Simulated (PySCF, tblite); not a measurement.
# C3H6BrF: changes of charge, electronic excitations

Wanted: changes of charge, electronic excitations for C3H6BrF (`C[C@H](F)CBr`).

Programs: tblite 0.8.0 and PySCF 2.14.0, with routines of our own; each step states its level. All values are computed. Atoms count from 0.

## 1. The starting structure

11 atoms, charge 0, multiplicity 1; geometry from: start built from the parent or by distance geometry.

## 2. Relaxing the molecule with GFN2-xTB

What the job is given:

```
{"job": {"kind": "relax", "xc": "GFN2-xTB", "basis": "xTB"}, "charge": 0, "multiplicity": 1}
C     -1.159000     0.430900    -0.357800
C     -0.090900    -0.588000    -0.171600
F     -0.575900    -1.588000     0.653200
C      1.151500    -0.028700     0.519100
Br     2.209600     1.050700    -0.655900
H     -0.874000     1.237100    -1.035800
H     -2.064900    -0.035400    -0.785400
H     -1.464000     0.887100     0.608700
H      0.183600    -1.071600    -1.106600
H      1.799200    -0.856500     0.878500
H      0.895700     0.567600     1.401700
```

The run is started by

```
$ OMP_NUM_THREADS=1 python redox_run.py task.json out
```

One launch serves the whole session: the jobs run in the order shown.

Standard output:

```text
step      E/eV     max force
  0    -497.94504    1.698
  1    -497.99084    0.300
  2    -497.99410    0.151
  3    -497.99576    0.112
  4    -497.99708    0.076
  5    -497.99765    0.073
  6    -497.99814    0.065
  7    -497.99865    0.065
  8    -497.99915    0.061
  9    -497.99953    0.056
 10    -497.99982    0.051
 11    -498.00009    0.052
 12    -498.00034    0.047
 13    -498.00058    0.043
 14    -498.00080    0.041
 15    -498.00100    0.041
 16    -498.00116    0.031
 17    -498.00128    0.034
 18    -498.00138    0.031
 19    -498.00151    0.035
 20    -498.00165    0.037
 21    -498.00180    0.039
 22    -498.00193    0.035
 23    -498.00206    0.033
 24    -498.00219    0.035
 25    -498.00230    0.034
 26    -498.00237    0.023
 27    -498.00242    0.023
 28    -498.00248    0.022
 29    -498.00257    0.031
 30    -498.00266    0.032
 31    -498.00273    0.021
 32    -498.00278    0.017
 33    -498.00282    0.019
 34    -498.00286    0.016
 35    -498.00289    0.014
 36    -498.00291    0.011
 37    -498.00292    0.012
 38    -498.00294    0.011
 39    -498.00295    0.011
 40    -498.00297    0.011
 41    -498.00297    0.009
```

Along the way: (not every step is listed)

```csv
step,energy from step 0 (eV),largest force (eV/Å)
0,0.0000,1.6979
1,-0.0458,0.3002
2,-0.0491,0.1513
3,-0.0507,0.1116
4,-0.0520,0.0759
5,-0.0526,0.0734
6,-0.0531,0.0652
7,-0.0536,0.0654
8,-0.0541,0.0607
10,-0.0548,0.0512
12,-0.0553,0.0468
14,-0.0558,0.0413
16,-0.0561,0.0310
18,-0.0563,0.0314
20,-0.0566,0.0373
22,-0.0569,0.0350
24,-0.0571,0.0355
26,-0.0573,0.0235
28,-0.0574,0.0222
30,-0.0576,0.0317
32,-0.0577,0.0168
34,-0.0578,0.0158
36,-0.0579,0.0110
37,-0.0579,0.0116
38,-0.0579,0.0115
39,-0.0579,0.0108
40,-0.0579,0.0114
41,-0.0579,0.0094
```

Distances of close pairs at the start and the end, largest changes first:

```csv
bond,before (Å),after (Å),change (Å)
C0–C1,1.488,1.518,+0.031
C3–Br4,1.914,1.938,+0.024
C0–H7,1.111,1.088,-0.023
C3–H9,1.111,1.090,-0.021
C0–H6,1.105,1.087,-0.018
C1–H8,1.088,1.098,+0.010
C3–H10,1.095,1.090,-0.006
C0–H5,1.091,1.087,-0.005
```

The next job starts from the end point, and lists it.

## 3. Infrared spectrum with GFN2-xTB

What the job is given:

```
{"job": {"kind": "ir", "xc": "GFN2-xTB", "basis": "xTB"}, "charge": 0, "multiplicity": 1}
C     -1.169485     0.448011    -0.365704
C     -0.094475    -0.600322    -0.140443
F     -0.591806    -1.590729     0.689011
C      1.153190    -0.048324     0.538449
Br     2.126767     1.113841    -0.668968
H     -0.797410     1.226030    -1.026653
H     -2.043670    -0.012253    -0.818770
H     -1.463170     0.891509     0.583600
H      0.171645    -1.102515    -1.080214
H      1.826415    -0.858477     0.818613
H      0.892846     0.538570     1.419152
```

Standard output:

```text
mode    cm-1     km/mol
  1      86.0     11.22
  2     175.9      6.74
  3     198.9      2.63
  4     309.5     19.16
  5     375.4      7.47
  6     449.0      6.84
  7     676.7     13.96
  8     848.2      1.42
  9     892.5      7.60
 10     943.0     24.39
 11    1045.7      2.60
 12    1085.3     63.44
 13    1138.5     27.11
 14    1184.0     12.57
 15    1229.3      9.64
 16    1297.8      5.82
 17    1308.3      6.88
 18    1403.9     26.03
 19    1433.0      6.89
 20    1468.6      4.27
 21    1487.0      6.53
 22    2912.3     28.88
 23    2998.1      5.78
 24    2999.1      3.51
 25    3039.9     12.41
 26    3054.2     21.00
 27    3055.2      7.07
ZPE 221.879  H(298)-E 240.665  G(298)-E 140.278 kJ/mol  S 336.70 J/(mol K)
```

The strongest bands and the atoms that carry them (share of the mass-weighted mode):

```csv
cm⁻¹,km/mol,atoms
310,19.2,"F2 54 %, Br4 19 %, C1 10 %"
677,14.0,C3 69 %
943,24.4,"H6 24 %, C1 20 %, F2 13 %, C3 13 %"
1085,63.4,"C1 36 %, H5 17 %, H8 13 %, F2 10 %"
1138,27.1,"C1 35 %, H8 19 %, C0 13 %, C3 11 %"
1404,26.0,"H5 29 %, H7 26 %, H6 22 %, C0 20 %"
2912,28.9,H8 93 %
3054,21.0,H5 87 %
```

## 4. Geometry optimisation at PBE0-D3(BJ)/ma-def2-SVP

Settings changed since step 3:

```diff
@@ -1,2 +1,2 @@
-{"job": {"kind": "ir", "xc": "GFN2-xTB", "basis": "xTB"}, "charge": 0, "multiplicity": 1}
+{"job": {"xc": "PBE0", "basis": "ma-def2-SVP", "d3": "d3bj", "grid": 1, "kind": "geom"}, "charge": 0, "multiplicity": 1}
 C     -1.169485     0.448011    -0.365704
```

Standard output:

```text
step   0  E = -2790.94028205  max force = 0.011815
step   1  E = -2790.94099299  max force = 0.001823
step   2  E = -2790.94100471  max force = 0.000150
optimisation converged
```

Run time: 18 s. Hardware: 1 thread of Arm Neoverse V2, shared host.

Relaxation path:

```csv
step,energy from step 0 (eV),largest force component (eV/Å)
0,0.0000,0.6076
1,-0.0193,0.0937
2,-0.0197,0.0077
```

Distances of close pairs at the start and the end, largest changes first:

```csv
bond,before (Å),after (Å),change (Å)
C0–H5,1.087,1.099,+0.013
C0–H7,1.088,1.101,+0.013
C0–H6,1.087,1.099,+0.012
C0–C1,1.518,1.508,-0.011
C1–F2,1.384,1.393,+0.009
C3–H10,1.090,1.098,+0.008
C3–H9,1.090,1.097,+0.007
C1–C3,1.524,1.518,-0.006
```

The final coordinates are the input of the step that follows.

```csv
at the end point,value
point group (found at 0.08 Å tolerance),C1
"rotational constants (GHz, main isotopes)","7.899, 1.379, 1.228"
dipole moment (D),0.61
```

## 5. Harmonic vibrations (C3H6BrF): PBE0-D3(BJ)/ma-def2-SVP

What the job is given:

```
{"job": {"xc": "PBE0", "basis": "ma-def2-SVP", "d3": "d3bj", "grid": 2, "kind": "hessian"}, "charge": 0, "multiplicity": 1}
C     -1.170165     0.450956    -0.382228
C     -0.103389    -0.584664    -0.132794
F     -0.610466    -1.557162     0.726485
C      1.154410    -0.062815     0.538831
Br     2.162889     1.104065    -0.635265
H     -0.799210     1.226068    -1.067948
H     -2.056152    -0.018138    -0.832840
H     -1.468393     0.930424     0.562676
H      0.170413    -1.099614    -1.069740
H      1.818356    -0.895879     0.800456
H      0.915520     0.514153     1.442121
```

Standard output:

```text
coarse grid: 43008 points
cycle   1  E = -2790.9035168410  dE = -7.485e-01  |g| = 4.423e-01  |ddm| = 3.407e+00
cycle   2  E = -2790.8771397822  dE =  2.638e-02  |g| = 6.066e-01  |ddm| = 9.113e-01
cycle   3  E = -2790.9401343775  dE = -6.299e-02  |g| = 6.774e-02  |ddm| = 5.113e-01
cycle   4  E = -2790.9408884808  dE = -7.541e-04  |g| = 2.201e-02  |ddm| = 7.481e-02
cycle   5  E = -2790.9410013379  dE = -1.129e-04  |g| = 3.756e-03  |ddm| = 2.737e-02
cycle   6  E = -2790.9410046300  dE = -3.292e-06  |g| = 4.929e-04  |ddm| = 5.849e-03
final grid: 90536 points
cycle   7  E = -2790.9410099508  dE = -5.841e-08  |g| = 4.089e-04  |ddm| = 3.683e-03
cycle   8  E = -2790.9410099398  dE =  1.100e-08  |g| = 4.771e-04  |ddm| = 1.858e-03
cycle   9  E = -2790.9410100015  dE = -6.169e-08  |g| = 7.279e-05  |ddm| = 8.463e-04
cycle  10  E = -2790.9410100027  dE = -1.259e-09  |g| = 1.057e-05  |ddm| = 1.257e-04
cycle  11  E = -2790.9410100027  dE = -8.185e-12  |g| = 2.491e-06  |ddm| = 1.527e-05
converged SCF energy = -2790.9410100027

mode    cm-1
  1     102.0
  2     186.9
  3     240.8
  4     329.2
  5     390.3
  6     461.1
  7     714.1
  8     844.1
  9     885.6
 10     950.8
 11    1050.9
 12    1104.5
 13    1173.0
 14    1215.5
 15    1245.8
 16    1353.1
 17    1371.1
 18    1417.1
 19    1447.6
 20    1461.4
 21    1473.3
 22    3067.9
 23    3085.8
 24    3120.7
 25    3170.0
 26    3179.5
 27    3203.9
ZPE 228.762  H(298)-E 247.054  G(298)-E 147.713 kJ/mol  S 333.19 J/(mol K)
```

Wall time 4.2 min (1 thread of Arm Neoverse V2, shared host); peak memory 2 GiB.

Zero-point energy 228.76 kJ/mol (xTB gave 221.88).

## 6. Single point (C₃H₆BrF): wB97X-D3(BJ)/ma-def2-TZVP

Geometry: PBE0-D3(BJ)/ma-def2-SVP.

Settings changed since step 5:

```diff
@@ -1,2 +1,2 @@
-{"job": {"xc": "PBE0", "basis": "ma-def2-SVP", "d3": "d3bj", "grid": 2, "kind": "hessian"}, "charge": 0, "multiplicity": 1}
+{"job": {"kind": "sp", "xc": "wB97X", "basis": "ma-def2-TZVP", "d3": "d3bj", "grid": 2}, "charge": 0, "multiplicity": 1}
 C     -1.170165     0.450956    -0.382228
```

Standard output:

```text
coarse grid: 43008 points
cycle   1  E = -2791.9421851127  dE = -5.416e-01  |g| = 6.212e-01  |ddm| = 2.313e+00
cycle   2  E = -2791.9457977762  dE = -3.613e-03  |g| = 6.664e-01  |ddm| = 7.423e-01
cycle   3  E = -2792.0133102949  dE = -6.751e-02  |g| = 6.679e-02  |ddm| = 3.275e-01
cycle   4  E = -2792.0139316949  dE = -6.214e-04  |g| = 2.239e-02  |ddm| = 6.036e-02
cycle   5  E = -2792.0140399447  dE = -1.082e-04  |g| = 6.496e-03  |ddm| = 2.691e-02
cycle   6  E = -2792.0140518635  dE = -1.192e-05  |g| = 1.832e-03  |ddm| = 1.018e-02
cycle   7  E = -2792.0140531298  dE = -1.266e-06  |g| = 6.841e-04  |ddm| = 4.136e-03
final grid: 90536 points
cycle   8  E = -2792.0140580607  dE = -1.365e-07  |g| = 5.313e-04  |ddm| = 2.473e-03
cycle   9  E = -2792.0140580842  dE = -2.348e-08  |g| = 4.834e-04  |ddm| = 7.775e-04
cycle  10  E = -2792.0140581192  dE = -3.503e-08  |g| = 3.826e-05  |ddm| = 3.401e-04
cycle  11  E = -2792.0140581206  dE = -1.409e-09  |g| = 2.345e-05  |ddm| = 2.072e-04
converged SCF energy = -2792.0140581206
```

Run time: 12 s. Hardware: 1 thread of Arm Neoverse V2, shared host; peak memory 0.8 GiB.

## 7. Single point (C3H6BrF+ (doublet)): wB97X-D3(BJ)/ma-def2-TZVP

Geometry: PBE0-D3(BJ)/ma-def2-SVP, that of another charge or spin state.

Settings changed since step 6:

```diff
@@ -1,2 +1,2 @@
-{"job": {"kind": "sp", "xc": "wB97X", "basis": "ma-def2-TZVP", "d3": "d3bj", "grid": 2}, "charge": 0, "multiplicity": 1}
+{"job": {"kind": "sp", "xc": "wB97X", "basis": "ma-def2-TZVP", "d3": "d3bj", "grid": 2}, "charge": 1, "multiplicity": 2}
 C     -1.170165     0.450956    -0.382228
```

Standard output:

```text
final grid: 90536 points
cycle   1  E = -2791.6183985646  dE = -3.215e-10  |g| = 1.105e-05  |ddm| = 2.719e-05
converged SCF energy = -2791.6183985646
```

Wall time 1.9 min (1 thread of Arm Neoverse V2, shared host); peak memory 0.81 GiB.

## 8. Optimising the geometry with GFN2-xTB

This step treats C3H6BrF+ (doublet), labelled `C[C@H](F)C[Br+]` (the label fixes atoms and charge, not where charge and spin sit).

What the job is given:

```
{"job": {"kind": "relax", "xc": "GFN2-xTB", "basis": "xTB"}, "charge": 1, "multiplicity": 2}
C     -1.153900     0.444800    -0.387500
C     -0.114100    -0.576000    -0.155800
F     -0.593000    -1.564800     0.729700
C      1.151900    -0.048200     0.518200
Br     2.159700     1.100200    -0.623900
H     -0.810200     1.224300    -1.076700
H     -2.055700    -0.012300    -0.843800
H     -1.456900     0.939400     0.567700
H      0.179400    -1.106500    -1.071000
H      1.809000    -0.898600     0.805800
H      0.908600     0.510200     1.435200
```

Standard output:

```text
step      E/eV     max force
  0    -483.09802    1.623
  1    -483.16819    0.449
  2    -483.17993    0.276
  3    -483.18587    0.252
  4    -483.19481    0.211
  5    -483.19670    0.121
  6    -483.19838    0.096
  7    -483.19919    0.107
  8    -483.20017    0.124
  9    -483.20090    0.080
 10    -483.20147    0.062
 11    -483.20193    0.071
 12    -483.20248    0.119
 13    -483.20314    0.126
 14    -483.20377    0.079
 15    -483.20428    0.070
 16    -483.20471    0.063
 17    -483.20515    0.095
 18    -483.20560    0.083
 19    -483.20594    0.052
 20    -483.20620    0.050
 21    -483.20644    0.058
 22    -483.20669    0.063
 23    -483.20691    0.042
 24    -483.20712    0.049
 25    -483.20733    0.054
 26    -483.20757    0.056
 27    -483.20779    0.045
 28    -483.20798    0.045
 29    -483.20815    0.041
 30    -483.20834    0.049
 31    -483.20854    0.047
 32    -483.20876    0.048
 33    -483.20903    0.062
 34    -483.20936    0.059
 35    -483.20966    0.057
 36    -483.20984    0.033
 37    -483.20992    0.022
 38    -483.20998    0.020
 39    -483.21005    0.027
 40    -483.21010    0.021
 41    -483.21013    0.014
 42    -483.21015    0.013
 43    -483.21017    0.020
 44    -483.21020    0.024
 45    -483.21023    0.017
 46    -483.21024    0.009
```

Step by step: (not every step is listed)

```csv
step,energy from step 0 (eV),largest force (eV/Å)
0,0.0000,1.6234
1,-0.0702,0.4486
2,-0.0819,0.2755
3,-0.0879,0.2523
4,-0.0968,0.2113
5,-0.0987,0.1210
6,-0.1004,0.0962
7,-0.1012,0.1069
8,-0.1021,0.1239
11,-0.1039,0.0712
14,-0.1058,0.0792
17,-0.1071,0.0948
20,-0.1082,0.0501
23,-0.1089,0.0424
26,-0.1095,0.0561
29,-0.1101,0.0411
32,-0.1107,0.0480
35,-0.1116,0.0571
38,-0.1120,0.0202
41,-0.1121,0.0136
42,-0.1121,0.0127
43,-0.1121,0.0202
44,-0.1122,0.0236
45,-0.1122,0.0168
46,-0.1122,0.0094
```

Close pairs (by a distance rule), those that changed most:

```csv
bond,before (Å),after (Å),change (Å)
C1–F2,1.411,1.358,-0.053
C3–Br4,1.908,1.936,+0.028
C0–C1,1.475,1.502,+0.027
C1–C3,1.528,1.552,+0.024
C0–H7,1.118,1.096,-0.022
C3–H9,1.113,1.095,-0.017
C0–H6,1.109,1.096,-0.014
C1–H8,1.098,1.111,+0.013
```

The end geometry stands in the next job.

## 9. Infrared spectrum with GFN2-xTB

What the job is given:

```
{"job": {"kind": "ir", "xc": "GFN2-xTB", "basis": "xTB"}, "charge": 1, "multiplicity": 2}
C     -1.166838     0.462108    -0.424032
C     -0.135328    -0.577802    -0.090962
F     -0.622977    -1.485479     0.793512
C      1.204451    -0.079388     0.514370
Br     2.139406     1.228131    -0.563971
H     -0.775083     1.210668    -1.107564
H     -2.049662    -0.010244    -0.868584
H     -1.546277     0.943048     0.484471
H      0.114425    -1.159060    -1.003977
H      1.881937    -0.921669     0.689746
H      0.980609     0.402422     1.474819
```

Standard output:

```text
mode    cm-1     km/mol
  1      71.3     14.48
  2     172.8      9.67
  3     179.4      9.77
  4     297.1     10.71
  5     373.2      9.74
  6     424.2      4.76
  7     649.8     15.31
  8     769.6      3.01
  9     810.0     10.52
 10     879.0     36.03
 11     927.1     24.04
 12     999.6     22.45
 13    1084.0     97.70
 14    1103.1     55.43
 15    1114.4     21.79
 16    1179.3      2.56
 17    1219.9     12.42
 18    1271.3     19.23
 19    1306.4    180.09
 20    1348.0    261.85
 21    1394.0     44.42
 22    2738.1     77.00
 23    2897.8     65.70
 24    2929.8     39.19
 25    2936.6     84.53
 26    2967.4    207.27
 27    3059.9     10.18
ZPE 209.965  H(298)-E 229.402  G(298)-E 126.161 kJ/mol  S 346.27 J/(mol K)
```

Which atoms move in the most intense modes:

```csv
cm⁻¹,km/mol,atoms
1084,97.7,"C1 29 %, H10 20 %, H9 14 %, H8 10 %"
1103,55.4,"H8 45 %, C1 17 %, C0 17 %"
1306,180.1,"H9 38 %, H10 34 %, H6 11 %"
1348,261.9,"H7 34 %, H6 34 %, C0 11 %"
2738,77.0,H8 94 %
2898,65.7,H10 92 %
2937,84.5,H9 91 %
2967,207.3,"H6 58 %, H7 35 %"
```

## 10. Geometry optimisation at PBE0-D3(BJ)/ma-def2-SVP

This step treats C₃H₆BrF+ (doublet), labelled `C[C@H](F)C[Br+]` (the label fixes atoms and charge, not where charge and spin sit).

Settings changed since step 9:

```diff
@@ -1,2 +1,2 @@
-{"job": {"kind": "ir", "xc": "GFN2-xTB", "basis": "xTB"}, "charge": 1, "multiplicity": 2}
+{"job": {"xc": "PBE0", "basis": "ma-def2-SVP", "d3": "d3bj", "grid": 1, "kind": "geom"}, "charge": 1, "multiplicity": 2}
 C     -1.166838     0.462108    -0.424032
```

Standard output:

```text
step   0  E = -2790.54989179  max force = 0.028346
step   1  E = -2790.55402984  max force = 0.012971
step   2  E = -2790.55538816  max force = 0.006248
step   3  E = -2790.55567073  max force = 0.004396
step   4  E = -2790.55586523  max force = 0.002414
step   5  E = -2790.55593632  max force = 0.001484
step   6  E = -2790.55599419  max force = 0.001255
step   7  E = -2790.55601739  max force = 0.001099
step   8  E = -2790.55602808  max force = 0.000568
step   9  E = -2790.55603135  max force = 0.000477
step  10  E = -2790.55603396  max force = 0.000496
step  11  E = -2790.55603567  max force = 0.000623
step  12  E = -2790.55603637  max force = 0.000521
step  13  E = -2790.55603685  max force = 0.000612
step  14  E = -2790.55603805  max force = 0.000412
optimisation converged
```

Run time: 2.8 min. Hardware: 1 thread of Arm Neoverse V2, shared host.

Step by step:

```csv
step,energy from step 0 (eV),largest force component (eV/Å)
0,0.0000,1.4576
1,-0.1126,0.6670
2,-0.1496,0.3213
3,-0.1573,0.2261
4,-0.1625,0.1241
5,-0.1645,0.0763
6,-0.1661,0.0645
7,-0.1667,0.0565
8,-0.1670,0.0292
9,-0.1671,0.0245
10,-0.1671,0.0255
11,-0.1672,0.0320
12,-0.1672,0.0268
13,-0.1672,0.0315
14,-0.1672,0.0212
```

Distances of close pairs at the start and the end, largest changes first:

```csv
bond,before (Å),after (Å),change (Å)
C1–C3,1.552,1.667,+0.114
C3–Br4,1.936,1.859,-0.076
C1–F2,1.358,1.337,-0.021
C0–H5,1.087,1.101,+0.014
C0–C1,1.502,1.492,-0.010
C0–H6,1.096,1.104,+0.009
C1–H8,1.111,1.105,-0.006
C0–H7,1.096,1.101,+0.006
```

The end geometry stands in the next job.

```csv
at the end point,value
point group (found at 0.08 Å tolerance),C1
"rotational constants (GHz, main isotopes)","7.774, 1.406, 1.245"
⟨S²⟩,0.753
```

## 11. Harmonic vibrations (C₃H₆BrF+ (doublet), C[C@H](F)C[Br+]): PBE0-D3(BJ)/ma-def2-SVP

What the job is given:

```
{"job": {"xc": "PBE0", "basis": "ma-def2-SVP", "d3": "d3bj", "grid": 2, "kind": "hessian"}, "charge": 1, "multiplicity": 2}
C     -1.222526     0.353202    -0.351095
C     -0.099404    -0.618161    -0.206722
F     -0.390101    -1.620537     0.628707
C      1.232228     0.058137     0.532960
Br     1.964562     1.448852    -0.459964
H     -0.965908     1.140381    -1.076397
H     -2.097223    -0.212051    -0.717865
H     -1.512416     0.821106     0.602885
H      0.294321    -1.034484    -1.151051
H      1.952322    -0.770577     0.594812
H      0.872719     0.433917     1.501022
```

Standard output:

```text
coarse grid: 43008 points
cycle   1  E = -2790.4926730256  dE = -3.064e-01  |g| = 3.789e-01  |ddm| = 2.430e+00
cycle   2  E = -2790.4062923954  dE =  8.638e-02  |g| = 6.225e-01  |ddm| = 1.041e+00
cycle   3  E = -2790.5505940136  dE = -1.443e-01  |g| = 1.183e-01  |ddm| = 6.296e-01
cycle   4  E = -2790.5553456450  dE = -4.752e-03  |g| = 3.330e-02  |ddm| = 1.401e-01
cycle   5  E = -2790.5556774282  dE = -3.318e-04  |g| = 2.603e-02  |ddm| = 7.354e-02
cycle   6  E = -2790.5560253916  dE = -3.480e-04  |g| = 3.257e-03  |ddm| = 3.484e-02
cycle   7  E = -2790.5560324895  dE = -7.098e-06  |g| = 2.251e-03  |ddm| = 7.624e-03
final grid: 90536 points
cycle   8  E = -2790.5560216401  dE =  2.834e-06  |g| = 3.353e-03  |ddm| = 8.546e-03
cycle   9  E = -2790.5560000830  dE =  2.156e-05  |g| = 7.274e-03  |ddm| = 1.440e-02
cycle  10  E = -2790.5560293246  dE = -2.924e-05  |g| = 5.294e-04  |ddm| = 9.327e-03
cycle  11  E = -2790.5560295583  dE = -2.337e-07  |g| = 3.228e-04  |ddm| = 9.530e-04
cycle  12  E = -2790.5560298632  dE = -3.049e-07  |g| = 1.336e-04  |ddm| = 2.184e-03
cycle  13  E = -2790.5560299451  dE = -8.195e-08  |g| = 7.482e-05  |ddm| = 9.166e-04
cycle  14  E = -2790.5560300179  dE = -7.276e-08  |g| = 6.363e-05  |ddm| = 1.039e-03
cycle  15  E = -2790.5560300987  dE = -8.081e-08  |g| = 2.463e-05  |ddm| = 2.104e-03
cycle  16  E = -2790.5560301048  dE = -6.125e-09  |g| = 1.551e-05  |ddm| = 5.154e-04
cycle  17  E = -2790.5560301058  dE = -1.025e-09  |g| = 4.905e-06  |ddm| = 2.103e-04
cycle  18  E = -2790.5560301060  dE = -1.328e-10  |g| = 1.814e-06  |ddm| = 8.462e-05
cycle  19  E = -2790.5560301060  dE = -3.183e-12  |g| = 5.542e-07  |ddm| = 1.116e-05
converged SCF energy = -2790.5560301060

mode    cm-1
  1      89.0
  2     164.2
  3     247.5
  4     296.7
  5     388.2
  6     468.3
  7     559.9
  8     682.1
  9     715.8
 10     913.7
 11     949.3
 12    1029.0
 13    1084.9
 14    1140.0
 15    1186.2
 16    1261.6
 17    1339.4
 18    1372.8
 19    1392.2
 20    1412.9
 21    1439.5
 22    3041.1
 23    3084.6
 24    3095.9
 25    3138.4
 26    3164.2
 27    3207.4
ZPE 220.499  H(298)-E 239.644  G(298)-E 137.205 kJ/mol  S 343.59 J/(mol K)
```

Wall time 10 min (1 thread of Arm Neoverse V2, shared host); peak memory 2.2 GiB.

Zero-point energy 220.50 kJ/mol (xTB gave 209.97).

## 12. Single point (C3H6BrF): wB97X-D3(BJ)/ma-def2-TZVP

Geometry: PBE0-D3(BJ)/ma-def2-SVP, that of another charge or spin state.

Settings changed since step 11:

```diff
@@ -1,2 +1,2 @@
-{"job": {"xc": "PBE0", "basis": "ma-def2-SVP", "d3": "d3bj", "grid": 2, "kind": "hessian"}, "charge": 1, "multiplicity": 2}
+{"job": {"kind": "sp", "xc": "wB97X", "basis": "ma-def2-TZVP", "d3": "d3bj", "grid": 2}, "charge": 0, "multiplicity": 1}
 C     -1.222526     0.353202    -0.351095
```

Standard output:

```text
coarse grid: 43008 points
cycle   1  E = -2791.9355075300  dE = -5.079e-01  |g| = 5.922e-01  |ddm| = 2.325e+00
cycle   2  E = -2791.9471515566  dE = -1.164e-02  |g| = 5.893e-01  |ddm| = 6.697e-01
cycle   3  E = -2791.9980604539  dE = -5.091e-02  |g| = 6.529e-02  |ddm| = 2.866e-01
cycle   4  E = -2791.9986806599  dE = -6.202e-04  |g| = 2.064e-02  |ddm| = 5.539e-02
cycle   5  E = -2791.9987774353  dE = -9.678e-05  |g| = 5.452e-03  |ddm| = 2.535e-02
cycle   6  E = -2791.9987864693  dE = -9.034e-06  |g| = 1.541e-03  |ddm| = 9.055e-03
final grid: 90536 points
cycle   7  E = -2791.9987921990  dE = -7.329e-07  |g| = 1.295e-03  |ddm| = 4.077e-03
cycle   8  E = -2791.9987923293  dE = -1.303e-07  |g| = 1.140e-03  |ddm| = 2.328e-03
cycle   9  E = -2791.9987925904  dE = -2.612e-07  |g| = 9.965e-05  |ddm| = 7.538e-04
cycle  10  E = -2791.9987925982  dE = -7.740e-09  |g| = 5.476e-05  |ddm| = 5.237e-04
converged SCF energy = -2791.9987925982
```

Wall time 13 s (1 thread of Arm Neoverse V2, shared host); peak memory 0.79 GiB.

(Part 1 of 2 ends here.)
